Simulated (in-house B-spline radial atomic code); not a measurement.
**Sg¹⁰⁺: ionisation energy by several methods**

An exercise on one series of results from a longer session: the logs are not shown, and one member is left open.

Method: Dirac-Coulomb, several functionals; spherical all-electron atom at the radial basis limit. Code: in-house B-spline radial atomic code version 1.

## Starting point

| Item | Value |
| --- | --- |
| element | seaborgium (Z = 106) |
| charge | +10 |
| electrons | 96 |
| configuration | [Rn] 5f10 |
| nucleus | Fermi, rms radius 5.967 fm |

The outer shells:

[Rn] 5f10
```
[Rn] core
5f [↑↓][↑↓][↑↓][↑ ][↑ ][↑ ][↑ ]
```

The boxes only draw the filling; these runs are spin-restricted and spherical.

Set-up of the first run:

Settings of the run:

```ini
Z = 106
electrons = 96.0
configuration = [Rn] 5f10
hamiltonian = dirac
method = lda,
spin_polarised = False
nucleus = fermi
rms_radius = 5.966643181944908
mass_number = 269
atomic_mass = 269.128495
speed_of_light = 137.035999084
```

Among the steps run: exchange-only LDA; OLYP, a GGA; RPBE, a GGA; PBE, a GGA; LDA (PW92); BP86, a GGA.

One table of the session follows, with a row left open; its other results are not shown here.

```
           method  ΔSCF (eV)  with Breit, QED, recoil (eV)
exchange-only LDA     201.44                        201.67
       LDA (PW92)     203.66                        203.89
             OLYP     204.47                        204.70
             RPBE     203.41                        203.64
              PBE     203.44                        203.67
             BP86          ?                             ?
```

Q: Estimate the row for BP86 from the others.

The run gave: ΔSCF (eV): 203.52; with Breit, QED, recoil (eV): 203.75. In the column «ΔSCF (eV)» it lies between PBE (203.44) and LDA (PW92) (203.66).

Time and hardware: 6 timed runs behind this took 2.5 to 3.7 s of wall time each (median 2.7 s), on one thread (processor not recorded).
